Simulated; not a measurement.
# H₂ on a two-dimensional sheet of GaN of the honeycomb type: a line through a two-coordinate scan, part 3 of 4

Aim: follow the energy of H₂ on a two-dimensional sheet of GaN of the honeycomb type (8 atoms of substrate and one adsorbate in a 2 × 2 cell) along one coordinate, distance H9-H10, with the other held at height of the H2 axis above the plane of Ga1 = 1.73 Å.

DFT PBE+D3(BJ), scalar-relativistic, plane waves, PAW.

### 7 Grid point (1.849 Å, 1.73 Å)

input.yaml reads:

```yaml
crystal:
  lattice:
    - [6.4131457442, -1.0e-10, 0.0]
    - [-3.206572872, 5.5539471327, 0.0]
    - [0.0, 0.0, 18.0]
  atoms:
    - { symbol: Ga, position: [0.1666666667, 0.3333333333, 0.2222222222] }
    - { symbol: Ga, position: [0.1666666667, 0.8333333333, 0.2222222222] }
    - { symbol: Ga, position: [0.6666666667, 0.3333333333, 0.2222222222] }
    - { symbol: Ga, position: [0.6666666667, 0.8333333333, 0.2222222222] }
    - { symbol: "N", position: [0.3333333333, 0.1666666667, 0.2222222222] }
    - { symbol: "N", position: [0.3333333333, 0.6666666667, 0.2222222222] }
    - { symbol: "N", position: [0.8333333333, 0.1666666667, 0.2222222222] }
    - { symbol: "N", position: [0.8333333333, 0.6666666667, 0.2222222222] }
    - { symbol: H, position: [0.4167709038, 0.5832290962, 0.3183333333] }
    - { symbol: H, position: [0.5832290962, 0.4167709038, 0.3183333333] }
basis:
  ecutwfc: 420
kpoints:
  mp_grid: { grid: [6, 6, 1] }
hamiltonian:
  xc: pbe
  pseudopotentials: { kind: paw, paw: { folder: soft_1 } }
  dispersion: d3bj
scf:
  occupations: { method: gaussian, width: 0.05 }
output:
  forces: true
  eigenvalues: true
efield:
  axis: 3
  dipole_correction: true
  ramp_width: 0.04
```

Command:

```bash
> dft run input.yaml --threads 1 --pin off --max-ram 3072MiB --backend cpu --events-out ev --progress --plain --runs-dir out
```

Log:

```text
Warning: RAYON_NUM_THREADS=1 ignored (pool sized by the plan → 1); use --threads N
Engine: dft, aarch64-unknown-linux-gnu
Pseudopotentials: kind: paw
Pseudopotential: Ga, paw, valence charge 13, recommended cutoff 420 eV (normal), <dir>
Pseudopotential: N, paw, valence charge 5, recommended cutoff 420 eV (normal), <dir>
Pseudopotential: H, paw, valence charge 1, recommended cutoff 420 eV (normal), <dir>
Functional definition: PBE
  parameter kappa = 0.804
  parameter beta = 0.06672455060314922
  exchange = pbe_x(kappa = kappa, mu = beta*pi^2/3)
  correlation = pbe_c(beta = beta)
Crystal: 10 atoms, lattice volume = 641.129 Å³
Basis set: ecut = 420 eV, 12553 PW (Γ), exchange–correlation on 90×90×250 points (8 copies of the dense FFT grid, shifted against one another)
Bands: 47, of which v1, the nominal top of the filled ones, is band 37 counted from 1 (36 counted from 0)
Symmetry: 2 space group operations
Space group: Cm (ITA 8), of the structure as read, at distance tolerance 8.6e-5 Å
k-points: 13 of 36 (time reversal used)
Non-local potential: Ga, projectors of the file, l = 0: 2, l = 1: 2, l = 2: 3, l = 3: 1
Non-local potential: N, projectors of the file, l = 0: 2, l = 1: 2, l = 2: 1
Non-local potential: H, projectors of the file, l = 0: 2, l = 1: 1
PAW form: soft (Blöchl's): semilocal exchange-correlation on the pseudo side does not see the compensation charge
PAW one-centre angular grid: Ga, 590 points (default); XC on 64 Gauss nodes
PAW one-centre angular grid: N, 110 points (default); XC on 64 Gauss nodes
PAW one-centre angular grid: H, 110 points (default); XC on 64 Gauss nodes
Initial wavefunctions: pseudopotential atomic-orbital guess
Functional: x = pbe(κ = 0.804, μ = 0.2195149727645171), c = pbe(β = 0.06672455060314922)
SCF iter   1: F=—  HF=-16708.527076 eV  |F-HF|=—  |Δ(HF+E_count)|=         —  Δρ=7.01e-2  dr2=4.09e1  ethr=3.10e-3  p=-0.000 e·Å  D=-1.70e-6 V/Å  ΔV_dip=0.00 eV  dr2_dipole=1.25e-4  V_vac-E_F(+/−)=7.31/7.31 eV  ⟨swp⟩=6.6  Hψ=2723  notcnv=0  defer=8
efield: sawtooth ramp at fractional position 0.7503 (placed from the atoms, in the widest stretch of the axis that holds none; the zero of the levels goes with the place), width 0.0400; the density the first Hamiltonian is built on has a dipole p = -0.000 e·Å; the dipole correction subtracts the counter field D = -1.70e-6 V/Å, which shifts the + side's vacuum level by +0.00 eV against the − side's; the planar-averaged density in the ramp window peaks in size at 3.6e-6 e/Å³
preconditioner: auto → Resta (q_TF=auto, 1.904 Å⁻¹)  ε∞=1.7  [insulator: Δε(μ)=2.121 eV  Ē_g=15.108 eV  σ=0.050 eV  W_gap=1.00  n_scr=64 (ndim 8)  ℏωp=12.6 eV  f_vac=0.718  D(μ)=0.00/eV (n_scr^D=0)  ε∞_Penn≈1.7  vacuum switching on, ρ_ref=1.7e-2 e/Å³]
SCF iter   2: F=—  HF=-16700.074685 eV  |F-HF|=—  |Δ(HF+E_count)|=    8.45e0  Δρ=4.45e-2  dr2=1.12e1  ethr=3.10e-3  p=-0.005 e·Å  D=-1.35e-3 V/Å  ΔV_dip=0.02 eV  dr2_dipole=1.66e-1  V_vac-E_F(+/−)=4.69/4.67 eV  ⟨swp⟩=4.3  Hψ=1653  notcnv=0  defer=36
SCF iter   3: F=—  HF=-16697.816110 eV  |F-HF|=—  |Δ(HF+E_count)|=    2.26e0  Δρ=1.23e-2  dr2=8.63e-1  ethr=3.10e-3  p=-0.214 e·Å  D=-6.03e-2 V/Å  ΔV_dip=1.09 eV  dr2_dipole=9.23e-3  V_vac-E_F(+/−)=5.50/4.42 eV  ⟨swp⟩=3.2  Hψ=1367  notcnv=0  defer=44
SCF iter   4: F=—  HF=-16697.767255 eV  |F-HF|=—  |Δ(HF+E_count)|=   4.89e-2  Δρ=8.38e-3  dr2=6.01e-1  ethr=1.17e-3  p=-0.125 e·Å  D=-3.54e-2 V/Å  ΔV_dip=0.64 eV  dr2_dipole=4.29e-3  V_vac-E_F(+/−)=5.04/4.40 eV  ⟨swp⟩=3.2  Hψ=909  notcnv=0  defer=44
SCF iter   5: F=—  HF=-16697.721373 eV  |F-HF|=—  |Δ(HF+E_count)|=   4.59e-2  Δρ=4.58e-3  dr2=2.16e-1  ethr=8.12e-4  p=-0.141 e·Å  D=-3.99e-2 V/Å  ΔV_dip=0.72 eV  dr2_dipole=4.81e-3  V_vac-E_F(+/−)=4.85/4.13 eV  ⟨swp⟩=2.8  Hψ=862  notcnv=0  defer=44
SCF iter   6: F=—  HF=-16697.692917 eV  |F-HF|=—  |Δ(HF+E_count)|=   2.85e-2  Δρ=8.23e-4  dr2=4.79e-3  ethr=2.92e-4  p=-0.173 e·Å  D=-4.88e-2 V/Å  ΔV_dip=0.88 eV  dr2_dipole=1.95e-4  V_vac-E_F(+/−)=4.88/4.00 eV  ⟨swp⟩=2.6  Hψ=802  notcnv=0  defer=42
SCF iter   7: F=—  HF=-16697.692722 eV  |F-HF|=—  |Δ(HF+E_count)|=   1.95e-4  Δρ=4.17e-4  dr2=7.93e-4  ethr=6.48e-6  p=-0.181 e·Å  D=-5.11e-2 V/Å  ΔV_dip=0.92 eV  dr2_dipole=4.59e-6  V_vac-E_F(+/−)=4.90/3.98 eV  ⟨swp⟩=2.0  Hψ=735  notcnv=0  defer=42
SCF iter   8: F=—  HF=-16697.692931 eV  |F-HF|=—  |Δ(HF+E_count)|=   2.09e-4  Δρ=1.62e-4  dr2=1.25e-4  ethr=1.07e-6  p=-0.183 e·Å  D=-5.17e-2 V/Å  ΔV_dip=0.93 eV  dr2_dipole=2.52e-7  V_vac-E_F(+/−)=4.91/3.98 eV  ⟨swp⟩=2.0  Hψ=786  notcnv=0  defer=42
SCF iter   9: F=—  HF=-16697.693028 eV  |F-HF|=—  |Δ(HF+E_count)|=   9.73e-5  Δρ=5.40e-5  dr2=1.72e-5  ethr=1.69e-7  p=-0.184 e·Å  D=-5.18e-2 V/Å  ΔV_dip=0.93 eV  dr2_dipole=1.49e-8  V_vac-E_F(+/−)=4.91/3.97 eV  ⟨swp⟩=2.2  Hψ=1034  notcnv=0  defer=42
SCF iter  10: F=—  HF=-16697.692932 eV  |F-HF|=—  |Δ(HF+E_count)|=   9.60e-5  Δρ=2.14e-5  dr2=2.09e-6  ethr=2.32e-8  p=-0.184 e·Å  D=-5.18e-2 V/Å  ΔV_dip=0.93 eV  dr2_dipole=5.22e-9  V_vac-E_F(+/−)=4.91/3.97 eV  ⟨swp⟩=2.6  Hψ=957  notcnv=0  defer=42
SCF iter  11: F=—  HF=-16697.692935 eV  |F-HF|=—  |Δ(HF+E_count)|=   2.30e-6  Δρ=1.06e-5  dr2=8.35e-7  ethr=2.83e-9  p=-0.184 e·Å  D=-5.18e-2 V/Å  ΔV_dip=0.93 eV  dr2_dipole=5.01e-10  V_vac-E_F(+/−)=4.91/3.97 eV  ⟨swp⟩=2.0  Hψ=738  notcnv=0  defer=42
SCF iter  12: F=-16697.692935 eV  HF=-16697.692935 eV  |F-HF|=7.23e-8  |Δ(HF+E_count)|=   1.15e-7  Δρ=2.85e-6  dr2=7.64e-8  ethr=1.35e-10  p=-0.184 e·Å  D=-5.19e-2 V/Å  ΔV_dip=0.93 eV  dr2_dipole=6.32e-9  V_vac-E_F(+/−)=4.91/3.97 eV  ⟨swp⟩=15.8  Hψ=3857  notcnv=0
SCF 1 converged in 12 iterations: F = -16697.692935 eV  dr2 = 7.64e-8
SCF converged after 12 iterations
Free energy (F): -16697.692935 eV
Harris-Foulkes:  -16697.692935 eV  (|F-HF|=7.23e-8)
Internal energy: -16697.692935 eV  (E = F + TS)
E sigma→0 (E₀):  -16697.692935 eV
Fermi energy:    -2.228208 eV
Dipole field:    D = -0.051814 V/Å  (p = -0.183583 e·Å, saw-weighted, corrected)
Work function:   Φ+ = 4.9057 eV   Φ− = 3.9732 eV
Levels:          The Fermi level and band energies are counted from a zero that moves with the ramp; work functions are not
--- Per-component energies (eV) ---
  E_band       = -967.930427
  E_kinetic    = 976.177300
  E_local      = -39745.473029  (includes V_loc(G=0)·N_el)
  E_nonlocal   = -221.601788
  E_hartree    = 20147.021726
  E_xc         = -500.437279
  E_vxc        = -537.158366  (∫ρ·V_xc dr)
  E_paw        = -8490.873790  (= ΣΔE_a)
  E_vpaw       = -1730.795744  (= ΣTr[D̂ρ^β])
  E_aug_tail   = 0.001160  (compensation charges beyond the density's cutoff)
  E_efield     = 0.004756  (sawtooth field / dipole correction)
  E_vefield    = -3.127841  (∫n·V_field dr)
  E_ewald      = 11138.353895
  E_disp       = -0.865887  (pairwise vdW)
  E_smearing   = -0.000000  (= −TS)
  E_closure    = -0.000000  (closes the sum)
  Σ components = -16697.692935   (vs F -16697.692935, Δ=0.00e0)
--- Forces (eV/Å), atoms counted from 1 ---
  atom   1  Ga     0.13390646    -0.69656520     0.14428497
  atom   2  Ga    -0.74777788     0.43172976    -0.15797629
  atom   3  Ga    -0.09142775     0.05278583     0.61423587
  atom   4  Ga     0.67019639     0.23231620     0.14428497
  atom   5  N     -0.19464212    -0.61036752    -0.63759292
  atom   6  N      0.16110326    -0.09301301     0.25828296
  atom   7  N      0.07347364    -0.04242003    -0.10375410
  atom   8  N      0.43127272     0.47374878    -0.63759292
  atom   9  H      1.25129689    -0.72243659    -0.13902690
  atom  10  H     -1.68739777     0.97421955     0.51442110
  max |Σ_I F_I| component: 4.33e-4 eV/Å
--- Band table (eV; the first three rows and the last of 13) ---
  k-point 0: bands = ["-19.0345", "-18.4376", "-18.2220", "-18.2059", "-17.0319", "-17.0254", "-16.9824", "-16.9599", "-16.9587", "-16.9069", "-16.8957", "-16.8409", "-16.8176", "-16.8127", "-16.7758", "-16.7596", "-16.6348", "-16.6299", "-16.5615", "-16.5536", "-16.0827", "-15.1010", "-14.8399", "-14.8194", "-9.9378", "-9.8181", "-9.6880", "-7.0613", "-5.9113", "-5.8030", "-5.6232", "-4.8808", "-4.1594", "-3.9279", "-3.9208", "-3.8572", "-3.6021", "-1.3927", "-0.7949", "1.0208", "1.2061", "1.4448", "1.5474", "1.5967", "1.6153", "2.4162", "2.6818"]
  k-point 1: bands = ["-18.9905", "-18.4375", "-18.2255", "-18.2080", "-17.0384", "-17.0140", "-16.9913", "-16.9676", "-16.9529", "-16.9036", "-16.8938", "-16.8465", "-16.8207", "-16.8131", "-16.7919", "-16.7709", "-16.6466", "-16.6380", "-16.5626", "-16.5554", "-16.0502", "-15.1691", "-14.9083", "-14.8328", "-9.7655", "-9.5957", "-9.4247", "-6.9927", "-6.1489", "-6.0314", "-5.6575", "-4.9792", "-4.6546", "-4.2112", "-4.0648", "-3.9229", "-3.3255", "-1.3603", "-0.4268", "1.1528", "1.3198", "1.4845", "1.6722", "1.7681", "1.9375", "2.5559", "2.8074"]
  k-point 2: bands = ["-18.8875", "-18.4462", "-18.2532", "-18.1955", "-17.0541", "-17.0224", "-16.9989", "-16.9532", "-16.9387", "-16.8956", "-16.8892", "-16.8610", "-16.8294", "-16.8251", "-16.8130", "-16.8013", "-16.6772", "-16.6458", "-16.5654", "-16.5586", "-15.9490", "-15.4306", "-14.9589", "-14.8311", "-9.3994", "-9.2037", "-8.5317", "-6.9439", "-6.7851", "-6.5015", "-5.8335", "-5.4308", "-5.1615", "-4.5133", "-4.3813", "-4.0139", "-3.0316", "-1.3203", "0.2307", "1.2601", "1.4080", "1.6176", "1.9887", "2.2216", "2.4977", "2.9875", "3.1526"]
  k-point 12: bands = ["-18.8250", "-18.4521", "-18.2889", "-18.1759", "-17.0479", "-17.0399", "-17.0118", "-16.9429", "-16.9397", "-16.8864", "-16.8785", "-16.8484", "-16.8416", "-16.8390", "-16.8278", "-16.8177", "-16.6991", "-16.6424", "-16.5710", "-16.5559", "-15.8143", "-15.6600", "-14.9707", "-14.8161", "-9.0937", "-9.0345", "-7.7634", "-7.1012", "-6.9455", "-6.9417", "-6.3500", "-5.7178", "-5.0661", "-4.7561", "-4.3734", "-3.9258", "-2.9548", "-1.5861", "0.8922", "0.9960", "1.4006", "1.7043", "2.3357", "2.7492", "2.7559", "2.9718", "3.2022"]
```

Run time: 73 s. Hardware: 1 thread of Arm Neoverse V1, shared host; peak memory 0.75 GiB.

Read from this run: gap on the mesh 1.29 eV; ionisation potential 5.55 eV (top face), 4.62 eV (bottom face); electron affinity 4.26 eV (top face), 3.33 eV (bottom face); dipole along +c -0.184 e·Å per cell.

(Continued in part 4 of 4.)
